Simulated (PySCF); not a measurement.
# CH₈OSi₃: core binding energies at several levels of theory

How much do the core binding energies of CH₈OSi₃ (`[SiH3][Si@H]1C[SiH2]O1`) depend on the level of theory, and what does each level cost?

Computed with PySCF 2.14.0, with density-fitted response routines of our own, on a single molecule in the gas phase. Atoms are numbered from 0 throughout.

### 1 The molecule as given

13 atoms, charge 0, multiplicity 1; geometry from: GFN2-xTB. The atoms were then displaced at random by about 0.01 Å, so the start is not that level's minimum.

Bonds of the start (Å): Si0–Si1 2.31, Si1–C2 1.94, C2–Si3 1.89, Si3–O4 1.63, O4–Si1 1.69, Si0–H5 1.43, Si0–H6 1.48, Si0–H7 1.47, Si1–H8 1.49, C2–H9 1.08, C2–H10 1.09, Si3–H11 1.48, Si3–H12 1.45.

### 2 Optimising the geometry at PBE0-D3(BJ)/def2-SVP

What the job is given:

```
{"job": {"xc": "PBE0", "basis": "def2-SVP", "d3": "d3bj", "grid": 1, "shake": 0.01, "kind": "geom"}, "charge": 0, "multiplicity": 1}
Si     2.345510     0.028790     0.209940
Si     0.119100    -0.079390     0.831810
C     -1.217380     0.975830    -0.101100
Si    -1.740670    -0.712150    -0.776710
O     -0.561320    -1.430940     0.088060
H      2.989860    -1.233290     0.027450
H      2.555330     0.794060    -1.043580
H      3.088090     0.779640     1.238850
H     -0.226440    -0.187550     2.274170
H     -0.826180     1.682510    -0.818390
H     -1.922070     1.505070     0.537640
H     -3.051620    -1.197880    -0.283230
H     -1.546390    -0.941580    -2.195250
```

Run with:

```
> OMP_NUM_THREADS=1 python probes_run.py task.json out
```

The driver reads the jobs from task.json and runs them one after another.

The program printed:

```text
step   0  E = -985.81740190  max force = 0.034975
step   1  E = -985.82813655  max force = 0.005670
step   2  E = -985.82854185  max force = 0.002637
step   3  E = -985.82867649  max force = 0.000892
step   4  E = -985.82871289  max force = 0.000624
step   5  E = -985.82882086  max force = 0.002073
step   6  E = -985.82895250  max force = 0.003374
step   7  E = -985.82913694  max force = 0.004642
step   8  E = -985.82925282  max force = 0.003289
step   9  E = -985.82938850  max force = 0.000485
step  10  E = -985.82939681  max force = 0.000442
optimisation converged
```

Wall time 74 s (1 thread of Arm Neoverse V1, shared host); peak memory 0.52 GiB.

Relaxation path:

```csv
step,energy from step 0 (eV),largest force component (eV/Å)
0,0.0000,1.7985
1,-0.2921,0.2916
2,-0.3031,0.1356
3,-0.3068,0.0459
4,-0.3078,0.0321
5,-0.3107,0.1066
6,-0.3143,0.1735
7,-0.3193,0.2387
8,-0.3225,0.1691
9,-0.3262,0.0249
10,-0.3264,0.0227
```

Close pairs (by a distance rule), those that changed most:

```csv
bond,before (Å),after (Å),change (Å)
Si3–O4,1.630,1.700,+0.070
Si0–H5,1.429,1.494,+0.066
Si3–H12,1.450,1.491,+0.041
Si1–C2,1.942,1.905,-0.037
Si0–Si1,2.314,2.344,+0.030
Si0–H7,1.474,1.497,+0.023
Si1–O4,1.686,1.707,+0.021
C2–H9,1.080,1.100,+0.020
```

The end geometry stands in the next job.

```csv
at the end point,value
point group (found at 0.08 Å tolerance),C1
"rotational constants (GHz, main isotopes)","5.349, 1.389, 1.317"
dipole moment (D),1.71
```

### 3 Core-electron binding energies: SCAN, X2C

What the job is given:

```
{"job": {"kind": "xps"}, "charge": 0, "multiplicity": 1}
Si     2.332503     0.113977     0.292153
Si     0.077699    -0.248862     0.818881
C     -1.158848     0.919871    -0.037406
Si    -1.743293    -0.679454    -0.874880
O     -0.572061    -1.577648    -0.032350
H      3.181968    -1.058241     0.663062
H      2.456732     0.361584    -1.178520
H      2.830115     1.323038     1.021714
H     -0.127765    -0.398072     2.292616
H     -0.720690     1.671516    -0.711102
H     -1.883219     1.413061     0.627939
H     -3.131550    -1.115303    -0.546232
H     -1.540310    -0.745219    -2.350969
```

Level: delta-SCF UKS SCAN, pcX-2 on the ionised atom, pcseg-1 elsewhere, spin-free X2C.

The program printed:

```text
ground state, core basis on atom 0 (Si), 164 functions
  cycle   1  E = -988.24643654  |g| = 8.23e-01
  cycle   2  E = -987.69410290  |g| = 1.78e+00
  cycle   3  E = -988.37634793  |g| = 2.39e-01
  cycle   4  E = -988.38844258  |g| = 9.75e-02
  cycle   5  E = -988.39107481  |g| = 1.84e-02
  cycle   6  E = -988.39119257  |g| = 4.06e-03
  cycle   7  E = -988.39119514  |g| = 6.59e-04
  cycle   8  E = -988.39119539  |g| = 2.36e-04
  E(ground) = -988.44978366 Eh
hole in Si 1s of atom 0
  cycle   1  E = -919.46709123  |g| = 4.35e+00
  cycle   2  E = -919.14940416  |g| = 2.28e+00
  cycle   3  E = -919.91932468  |g| = 9.38e-01
  cycle   4  E = -920.43978683  |g| = 4.57e-01
  cycle   5  E = -920.50537979  |g| = 2.68e-01
  cycle   6  E = -920.53445220  |g| = 6.22e-02
  cycle   7  E = -920.53580431  |g| = 3.33e-02
  cycle   8  E = -920.53643485  |g| = 4.16e-03
  cycle   9  E = -920.53644585  |g| = 1.28e-03
  cycle  10  E = -920.53644767  |g| = 3.44e-04
  E(ion) = -920.60278527 Eh   <S^2> = 0.7525   hole on atom = 1.000   binding energy = 1846.211 eV
hole in Si 2p of atom 0
  cycle   1  E = -984.12472717  |g| = 1.23e+00
  cycle   2  E = -983.89162673  |g| = 1.14e+00
  cycle   3  E = -984.38727154  |g| = 3.38e-01
  cycle   4  E = -984.44492445  |g| = 1.74e-01
  cycle   5  E = -984.45484754  |g| = 7.81e-02
  cycle   6  E = -984.45743096  |g| = 2.70e-02
  cycle   7  E = -984.45780763  |g| = 5.14e-03
  cycle   8  E = -984.45782389  |g| = 1.50e-03
  cycle   9  E = -984.45782565  |g| = 3.32e-04
  E(ion) = -984.52807827 Eh   <S^2> = 0.7526   hole on atom = 1.002   binding energy = 106.715 eV
  2p3/2 = 106.514 eV   2p1/2 = 107.137 eV
ground state, core basis on atom 1 (Si), 164 functions
  cycle   1  E = -988.40068438  |g| = 2.88e-01
  cycle   2  E = -988.40078049  |g| = 4.26e-02
  cycle   3  E = -988.40077415  |g| = 3.45e-02
  cycle   4  E = -988.40102166  |g| = 6.39e-03
  cycle   5  E = -988.40103487  |g| = 1.68e-03
  cycle   6  E = -988.40103676  |g| = 3.66e-04
  E(ground) = -988.45924419 Eh
hole in Si 1s of atom 1
  cycle   1  E = -919.45007826  |g| = 4.35e+00
  cycle   2  E = -919.24722404  |g| = 2.29e+00
  cycle   3  E = -919.91263372  |g| = 9.61e-01
  cycle   4  E = -920.45150920  |g| = 3.88e-01
  cycle   5  E = -920.49178040  |g| = 2.53e-01
  cycle   6  E = -920.51959948  |g| = 4.39e-02
  cycle   7  E = -920.52009594  |g| = 2.45e-02
  cycle   8  E = -920.52046402  |g| = 5.15e-03
  cycle   9  E = -920.52047735  |g| = 1.22e-03
  cycle  10  E = -920.52048011  |g| = 3.82e-04
  E(ion) = -920.58683781 Eh   <S^2> = 0.7525   hole on atom = 1.000   binding energy = 1846.902 eV
hole in Si 2p of atom 1
  cycle   1  E = -984.11161144  |g| = 1.24e+00
  cycle   2  E = -983.75978337  |g| = 1.28e+00
  cycle   3  E = -984.37378154  |g| = 3.46e-01
  cycle   4  E = -984.43674370  |g| = 1.60e-01
  cycle   5  E = -984.44325622  |g| = 9.15e-02
  cycle   6  E = -984.44715107  |g| = 1.73e-02
  cycle   7  E = -984.44729154  |g| = 7.43e-03
  cycle   8  E = -984.44732416  |g| = 6.98e-04
  cycle   9  E = -984.44732298  |g| = 2.63e-04
  E(ion) = -984.51699651 Eh   <S^2> = 0.7518   hole on atom = 1.003   binding energy = 107.274 eV
  2p3/2 = 107.031 eV   2p1/2 = 107.656 eV
ground state, core basis on atom 2 (C), 153 functions
  cycle   1  E = -988.30162740  |g| = 6.14e-02
  cycle   2  E = -988.30156444  |g| = 3.09e-02
  cycle   3  E = -988.30168891  |g| = 2.39e-02
  cycle   4  E = -988.30182340  |g| = 6.15e-03
  cycle   5  E = -988.30183630  |g| = 1.18e-03
  cycle   6  E = -988.30183427  |g| = 3.84e-04
  E(ground) = -988.40231239 Eh
hole in C 1s of atom 2
  cycle   1  E = -977.06245759  |g| = 1.51e+00
  cycle   2  E = -976.24607164  |g| = 1.90e+00
  cycle   3  E = -977.58112590  |g| = 4.09e-01
  cycle   4  E = -977.59785207  |g| = 3.71e-01
  cycle   5  E = -977.65066281  |g| = 6.71e-02
  cycle   6  E = -977.65248444  |g| = 1.13e-02
  cycle   7  E = -977.65256036  |g| = 5.00e-03
  cycle   8  E = -977.65257945  |g| = 1.14e-03
  cycle   9  E = -977.65258168  |g| = 6.78e-04
  cycle  10  E = -977.65258188  |g| = 1.71e-04
  E(ion) = -977.75179400 Eh   <S^2> = 0.7695   hole on atom = 1.000   binding energy = 289.815 eV
ground state, core basis on atom 3 (Si), 164 functions
  cycle   1  E = -988.40144902  |g| = 2.89e-01
  cycle   2  E = -988.40148318  |g| = 4.75e-02
  cycle   3  E = -988.40130113  |g| = 4.79e-02
  cycle   4  E = -988.40169195  |g| = 1.83e-02
  cycle   5  E = -988.40176009  |g| = 2.87e-03
  cycle   6  E = -988.40176218  |g| = 5.38e-04
  cycle   7  E = -988.40176275  |g| = 8.17e-05
  E(ground) = -988.46065142 Eh
hole in Si 1s of atom 3
  cycle   1  E = -919.45065759  |g| = 4.35e+00
  cycle   2  E = -918.19748848  |g| = 2.46e+00
  cycle   3  E = -916.04770743  |g| = 2.07e+00
  cycle   4  E = -920.42416942  |g| = 4.08e-01
  cycle   5  E = -920.44156793  |g| = 3.98e-01
  cycle   6  E = -920.49900367  |g| = 1.38e-01
  cycle   7  E = -920.50812116  |g| = 3.08e-02
  cycle   8  E = -920.50861393  |g| = 1.32e-02
  cycle   9  E = -920.50870661  |g| = 4.90e-03
  cycle  10  E = -920.50871989  |g| = 7.76e-04
  cycle  11  E = -920.50872176  |g| = 2.36e-04
  E(ion) = -920.57545458 Eh   <S^2> = 0.7524   hole on atom = 1.000   binding energy = 1847.250 eV
hole in Si 2p of atom 3
  cycle   1  E = -984.11182863  |g| = 1.24e+00
  cycle   2  E = -983.35398760  |g| = 1.43e+00
  cycle   3  E = -984.32347937  |g| = 3.85e-01
  cycle   4  E = -984.43348825  |g| = 8.14e-02
  cycle   5  E = -984.43424445  |g| = 7.88e-02
  cycle   6  E = -984.43701646  |g| = 2.31e-02
  cycle   7  E = -984.43722942  |g| = 7.43e-03
  cycle   8  E = -984.43726114  |g| = 2.70e-03
  cycle   9  E = -984.43726468  |g| = 7.67e-04
  cycle  10  E = -984.43726438  |g| = 2.55e-04
  E(ion) = -984.50698030 Eh   <S^2> = 0.7517   hole on atom = 1.003   binding energy = 107.585 eV
  2p3/2 = 107.343 eV   2p1/2 = 107.968 eV
ground state, core basis on atom 4 (O), 153 functions
  cycle   1  E = -988.33438799  |g| = 1.12e-01
  cycle   2  E = -988.33152849  |g| = 1.41e-01
  cycle   3  E = -988.33467159  |g| = 5.79e-02
  cycle   4  E = -988.33525157  |g| = 8.25e-03
  cycle   5  E = -988.33527156  |g| = 1.41e-03
  cycle   6  E = -988.33527325  |g| = 4.22e-04
  E(ground) = -988.43270208 Eh
hole in O 1s of atom 4
  cycle   1  E = -967.74678174  |g| = 2.23e+00
  cycle   2  E = -967.17568033  |g| = 2.27e+00
  cycle   3  E = -968.52817557  |g| = 4.26e-01
  cycle   4  E = -968.57479190  |g| = 1.75e-01
  cycle   5  E = -968.59128841  |g| = 6.16e-02
  cycle   6  E = -968.59332384  |g| = 1.45e-02
  cycle   7  E = -968.59345803  |g| = 3.86e-03
  cycle   8  E = -968.59346671  |g| = 1.14e-03
  cycle   9  E = -968.59346783  |g| = 4.19e-04
  E(ion) = -968.69092687 Eh   <S^2> = 0.7633   hole on atom = 1.000   binding energy = 537.201 eV
```

It took 58 s on 1 thread of Arm Neoverse V1, shared host; peak memory 0.59 GiB.

Binding energies by hole, beside the orbital energy of the ground state; the difference holds orbital relaxation and, for a density functional, its self-interaction error:

```csv
hole,stands for,environment,ΔSCF (eV; 2p as the shell's mean),−ε (eV),⟨S²⟩
Si1s on Si0,Si0,"silicon bonded to Si, 3 H",1846.21,1793.3,0.752
Si2p on Si0,Si0,"silicon bonded to Si, 3 H",106.72,96.2,0.753
Si1s on Si1,Si1,,1846.90,1794.1,0.753
Si2p on Si1,Si1,,107.24,96.8,0.752
C1s on C2,C2,sp3 CH2 bonded to 2 Si,289.82,273.5,0.769
Si1s on Si3,Si3,,1847.25,1794.1,0.752
Si2p on Si3,Si3,,107.55,96.8,0.752
O1s on O4,O4,"oxygen bonded to 2 Si, in a 4-membered ring",537.20,516.2,0.763
```

With the spin-orbit splitting: Si0 2p3/2 106.51, 2p1/2 107.14 eV; Si1 2p3/2 107.03, 2p1/2 107.66 eV; Si3 2p3/2 107.34, 2p1/2 107.97 eV. The table gives each 2p level as the mean over the whole 2p shell (two parts 2p3/2, one part 2p1/2), which differs a little from the single hole in the log.

### 4 X-ray photoelectron lines: B3LYP, X2C

Same as in step 3 but for these lines:

```diff
@@ -1,2 +1,2 @@
-{"job": {"kind": "xps"}, "charge": 0, "multiplicity": 1}
+{"job": {"kind": "xps", "xc": "B3LYP"}, "charge": 0, "multiplicity": 1}
 Si     2.332503     0.113977     0.292153
```

Method: delta-SCF UKS B3LYP, pcX-2 on the ionised atom, pcseg-1 elsewhere, spin-free X2C.

The program printed:

```text
ground state, core basis on atom 0 (Si), 164 functions
  cycle   1  E = -988.35266699  |g| = 8.15e-01
  cycle   2  E = -987.95661028  |g| = 1.60e+00
  cycle   3  E = -988.48236986  |g| = 1.61e-01
  cycle   4  E = -988.48730776  |g| = 7.80e-02
  cycle   5  E = -988.48888916  |g| = 1.15e-02
  cycle   6  E = -988.48893397  |g| = 2.04e-03
  cycle   7  E = -988.48893290  |g| = 2.74e-04
  E(ground) = -988.48894079 Eh
hole in Si 1s of atom 0
  cycle   1  E = -919.60373734  |g| = 4.39e+00
  cycle   2  E = -919.93045227  |g| = 2.00e+00
  cycle   3  E = -920.50251065  |g| = 5.84e-01
  cycle   4  E = -920.64960719  |g| = 2.90e-01
  cycle   5  E = -920.68613430  |g| = 1.20e-01
  cycle   6  E = -920.69187416  |g| = 2.39e-02
  cycle   7  E = -920.69209314  |g| = 1.07e-02
  cycle   8  E = -920.69215336  |g| = 1.06e-03
  cycle   9  E = -920.69215323  |g| = 2.34e-04
  E(ion) = -920.69220532 Eh   <S^2> = 0.7519   hole on atom = 1.000   binding energy = 1844.843 eV
hole in Si 2p of atom 0
  cycle   1  E = -984.23116516  |g| = 1.22e+00
  cycle   2  E = -984.23061124  |g| = 9.84e-01
  cycle   3  E = -984.54695810  |g| = 1.90e-01
  cycle   4  E = -984.56207311  |g| = 1.19e-01
  cycle   5  E = -984.56748555  |g| = 3.83e-02
  cycle   6  E = -984.56810212  |g| = 1.23e-02
  cycle   7  E = -984.56817748  |g| = 1.34e-03
  cycle   8  E = -984.56817829  |g| = 5.54e-04
  cycle   9  E = -984.56817867  |g| = 1.61e-04
  E(ion) = -984.56821315 Eh   <S^2> = 0.7527   hole on atom = 1.002   binding energy = 106.688 eV
  2p3/2 = 106.485 eV   2p1/2 = 107.103 eV
ground state, core basis on atom 1 (Si), 164 functions
  cycle   1  E = -988.49759839  |g| = 1.66e-01
  cycle   2  E = -988.49770961  |g| = 4.09e-02
  cycle   3  E = -988.49780685  |g| = 2.50e-02
  cycle   4  E = -988.49792814  |g| = 5.89e-03
  cycle   5  E = -988.49793392  |g| = 1.83e-03
  cycle   6  E = -988.49793558  |g| = 1.23e-04
  E(ground) = -988.49778930 Eh
hole in Si 1s of atom 1
  cycle   1  E = -919.58573612  |g| = 4.39e+00
  cycle   2  E = -919.70240378  |g| = 2.14e+00
  cycle   3  E = -920.32301430  |g| = 7.95e-01
  cycle   4  E = -920.62011440  |g| = 3.59e-01
  cycle   5  E = -920.66249520  |g| = 1.73e-01
  cycle   6  E = -920.67557240  |g| = 2.17e-02
  cycle   7  E = -920.67570191  |g| = 1.37e-02
  cycle   8  E = -920.67580873  |g| = 9.02e-04
  cycle   9  E = -920.67580988  |g| = 2.35e-04
  E(ion) = -920.67570029 Eh   <S^2> = 0.7518   hole on atom = 1.000   binding energy = 1845.533 eV
hole in Si 2p of atom 1
  cycle   1  E = -984.21686110  |g| = 1.23e+00
  cycle   2  E = -984.07700978  |g| = 1.14e+00
  cycle   3  E = -984.51782285  |g| = 2.69e-01
  cycle   4  E = -984.55016787  |g| = 1.32e-01
  cycle   5  E = -984.55557032  |g| = 5.42e-02
  cycle   6  E = -984.55693819  |g| = 1.08e-02
  cycle   7  E = -984.55700387  |g| = 1.26e-03
  cycle   8  E = -984.55700454  |g| = 3.35e-04
  E(ion) = -984.55690313 Eh   <S^2> = 0.7522   hole on atom = 1.002   binding energy = 107.237 eV
  2p3/2 = 106.997 eV   2p1/2 = 107.617 eV
ground state, core basis on atom 2 (C), 153 functions
  cycle   1  E = -988.42651080  |g| = 4.45e-02
  cycle   2  E = -988.42647027  |g| = 2.43e-02
  cycle   3  E = -988.42652810  |g| = 2.03e-02
  cycle   4  E = -988.42661534  |g| = 4.85e-03
  cycle   5  E = -988.42661891  |g| = 7.33e-04
  cycle   6  E = -988.42662021  |g| = 1.57e-04
  E(ground) = -988.42670458 Eh
hole in C 1s of atom 2
  cycle   1  E = -977.19346333  |g| = 1.52e+00
  cycle   2  E = -976.54264971  |g| = 1.83e+00
  cycle   3  E = -977.73297630  |g| = 3.20e-01
  cycle   4  E = -977.74981124  |g| = 2.59e-01
  cycle   5  E = -977.77487606  |g| = 3.72e-02
  cycle   6  E = -977.77547849  |g| = 4.52e-03
  cycle   7  E = -977.77549223  |g| = 1.58e-03
  cycle   8  E = -977.77549511  |g| = 5.45e-04
  cycle   9  E = -977.77549574  |g| = 1.96e-04
  E(ion) = -977.77560004 Eh   <S^2> = 0.7606   hole on atom = 1.000   binding energy = 289.831 eV
ground state, core basis on atom 3 (Si), 164 functions
  cycle   1  E = -988.49907689  |g| = 1.67e-01
  cycle   2  E = -988.49921323  |g| = 4.28e-02
  cycle   3  E = -988.49931860  |g| = 2.37e-02
  cycle   4  E = -988.49941037  |g| = 5.37e-03
  cycle   5  E = -988.49941950  |g| = 8.61e-04
  cycle   6  E = -988.49941884  |g| = 5.89e-05
  E(ground) = -988.49942929 Eh
hole in Si 1s of atom 3
  cycle   1  E = -919.58665439  |g| = 4.39e+00
  cycle   2  E = -919.75843170  |g| = 2.10e+00
  cycle   3  E = -920.38166467  |g| = 7.36e-01
  cycle   4  E = -920.60773851  |g| = 3.67e-01
  cycle   5  E = -920.65179753  |g| = 1.58e-01
  cycle   6  E = -920.66269363  |g| = 2.28e-02
  cycle   7  E = -920.66289914  |g| = 1.19e-02
  cycle   8  E = -920.66297665  |g| = 1.20e-03
  cycle   9  E = -920.66297812  |g| = 1.74e-04
  E(ion) = -920.66298297 Eh   <S^2> = 0.7518   hole on atom = 1.000   binding energy = 1845.924 eV
hole in Si 2p of atom 3
  cycle   1  E = -984.21785418  |g| = 1.23e+00
  cycle   2  E = -984.17003484  |g| = 1.05e+00
  cycle   3  E = -984.51246261  |g| = 2.65e-01
  cycle   4  E = -984.53940123  |g| = 1.34e-01
  cycle   5  E = -984.54545730  |g| = 4.32e-02
  cycle   6  E = -984.54631105  |g| = 1.20e-02
  cycle   7  E = -984.54638856  |g| = 1.36e-03
  cycle   8  E = -984.54638993  |g| = 3.80e-04
  E(ion) = -984.54638762 Eh   <S^2> = 0.7522   hole on atom = 1.002   binding energy = 107.568 eV
  2p3/2 = 107.327 eV   2p1/2 = 107.947 eV
ground state, core basis on atom 4 (O), 153 functions
  cycle   1  E = -988.45805545  |g| = 7.33e-02
  cycle   2  E = -988.45758628  |g| = 6.47e-02
  cycle   3  E = -988.45808894  |g| = 4.01e-02
  cycle   4  E = -988.45835978  |g| = 5.02e-03
  cycle   5  E = -988.45836763  |g| = 5.89e-04
  cycle   6  E = -988.45836813  |g| = 2.03e-04
  E(ground) = -988.45835805 Eh
hole in O 1s of atom 4
  cycle   1  E = -967.88567083  |g| = 2.24e+00
  cycle   2  E = -967.45777950  |g| = 2.22e+00
  cycle   3  E = -968.69195171  |g| = 3.26e-01
  cycle   4  E = -968.71944056  |g| = 1.17e-01
  cycle   5  E = -968.72614632  |g| = 3.70e-02
  cycle   6  E = -968.72684735  |g| = 5.23e-03
  cycle   7  E = -968.72686462  |g| = 1.43e-03
  cycle   8  E = -968.72686590  |g| = 3.83e-04
  E(ion) = -968.72682961 Eh   <S^2> = 0.7573   hole on atom = 1.000   binding energy = 536.922 eV
```

Run time: 75 s. Hardware: 1 thread of Arm Neoverse V1, shared host; peak memory 0.66 GiB.

Binding energies by hole, beside the orbital energy of the ground state; the difference holds orbital relaxation and, for a density functional, its self-interaction error:

```csv
hole,stands for,environment,ΔSCF (eV; 2p as the shell's mean),−ε (eV),⟨S²⟩
Si1s on Si0,Si0,"silicon bonded to Si, 3 H",1844.84,1802.8,0.752
Si2p on Si0,Si0,"silicon bonded to Si, 3 H",106.69,98.8,0.753
Si1s on Si1,Si1,,1845.53,1803.6,0.752
Si2p on Si1,Si1,,107.20,99.4,0.752
C1s on C2,C2,sp3 CH2 bonded to 2 Si,289.83,276.8,0.761
Si1s on Si3,Si3,,1845.92,1803.6,0.752
Si2p on Si3,Si3,,107.53,99.4,0.752
O1s on O4,O4,"oxygen bonded to 2 Si, in a 4-membered ring",536.92,520.4,0.757
```

With the spin-orbit splitting: Si0 2p3/2 106.48, 2p1/2 107.10 eV; Si1 2p3/2 107.00, 2p1/2 107.62 eV; Si3 2p3/2 107.33, 2p1/2 107.95 eV. The table gives each 2p level as the mean over the whole 2p shell (two parts 2p3/2, one part 2p1/2), which differs a little from the single hole in the log.

(Part 1 of 4 ends here.)
